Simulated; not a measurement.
**Rh3Au: one candidate structure**

Aim: relax Rh3Au from this start, Li3N type (P6/mmm, No. 191), and see where it ends.

Computed with an electronic-structure code (DFT PBE, scalar-relativistic, plane waves, PAW, unless a step's input says otherwise).

1 further run of the same task is left out (it didn't finish).

## 1. Starting point

The structure is hexagonal, space group P6/mmm (No. 191). The conventional cell has a = 4.024 Å, b = 4.024 Å, c = 4.247 Å, α = 90.00°, β = 90.00°, γ = 120.00°. Around Rh (site symmetry 6/mmm) lie 2 Au at 2.12 Å. Rh (site symmetry -6m2) has 3 Rh at 2.32 Å and 3 Au at 2.32 Å as nearest neighbours. Around Au (site symmetry 6/mmm) lie 8 Rh at 2.12 to 2.32 Å.

As a file:

```xyz
4
Lattice="4.0243 0.0000 0.0000 -2.0122 3.4851 0.0000 0.0000 0.0000 4.2472" Properties=species:S:1:pos:R:3 pbc="T T T"
Rh    0.0000    0.0000    2.1236
Rh    0.0000    2.3234    0.0000
Rh    2.0122    1.1617    0.0000
Au    0.0000    0.0000    0.0000
```

## 2. A first look at the start

Input file input.yaml:

```yaml
crystal:
  lattice:
    - [4.0243014394, 0.0, 0.0]
    - [-2.0121507197, 3.4851472791, 0.0]
    - [0.0, 0.0, 4.2472325632]
  atoms:
    - { symbol: Rh, position: [0.0, 0.0, 0.5] }
    - { symbol: Rh, position: [0.3333333333, 0.6666666667, 0.0] }
    - { symbol: Rh, position: [0.6666666667, 0.3333333333, 0.0] }
    - { symbol: Au, position: [0.0, 0.0, 0.0] }
basis:
  ecutwfc: 420
kpoints:
  mp_grid: { grid: [6, 6, 4] }
hamiltonian:
  xc: pbe
scf:
  occupations: { method: gaussian, width: 0.1 }
  lower_state_search: "off"
output:
  forces: true
  stress: true
  eigenvalues: true
```

The run is started by

```
> dft run input.yaml --threads 1 --pin off --max-ram 2560MiB --backend cpu --events-out ev --progress --plain --runs-dir out
```

The log of the run, cut to the lines that bear on the results:

```text
Warning: RAYON_NUM_THREADS=1 ignored (pool sized by the plan → 1); use --threads N
[...]
Pseudopotentials: kind: paw
Pseudopotential: Rh, paw, valence charge 17, recommended cutoff 420 eV (normal), Rh.paw
Pseudopotential: Au, paw, valence charge 19, recommended cutoff 420 eV (normal), Au.paw
Functional definition: PBE
[...]
Crystal: 4 atoms, lattice volume = 59.569 Å³
Basis set: ecut = 420 eV, 1167 PW (Γ), exchange–correlation on 54×54×60 points (8 copies of the dense FFT grid, shifted against one another)
Bands: 42, of which v1, the nominal top of the filled ones, is band 35 counted from 1 (34 counted from 0)
Symmetry: 24 space group operations
Space group: P6/mmm (ITA 191), of the structure as read, at distance tolerance 3.9e-5 Å
[...]
SCF converged after 11 iterations
Free energy (F): -32344.683181 eV
[...]
E sigma→0 (E₀):  -32344.647548 eV
Entropy (-TS):   -0.071265 eV (-17.816 meV/atom)
Fermi energy:    21.429711 eV
[...]
--- Forces (eV/Å), atoms counted from 1 ---
  atom   1  Rh     0.00000000     0.00000000     0.00000000
  atom   2  Rh     0.00000000     0.00000000     0.00000000
  atom   3  Rh    -0.00000000    -0.00000000    -0.00000000
  atom   4  Au     0.00000000     0.00000000     0.00000000
[...]
--- Stress (GPa, compression-positive) ---
      122.053452       0.000000      -0.000000
        0.000000     122.053452       0.000000
       -0.000000       0.000000     112.987816
  P = ⅓ Tr σ = 119.0316 GPa (1190.316 kbar)
--- Band table (eV; the first three rows and the last of 21) ---
[...]
```

Run time: 4.3 s. Hardware: 1 thread of Arm Neoverse V1, shared host; peak memory 0.34 GiB.

The probe gives pressure 119.0 GPa, largest force 0.00 eV/Å, gap on this mesh none (metal). Stress or forces are large, so a loose relaxation on a coarse mesh comes first.

(Part 1 of 3 ends here.)
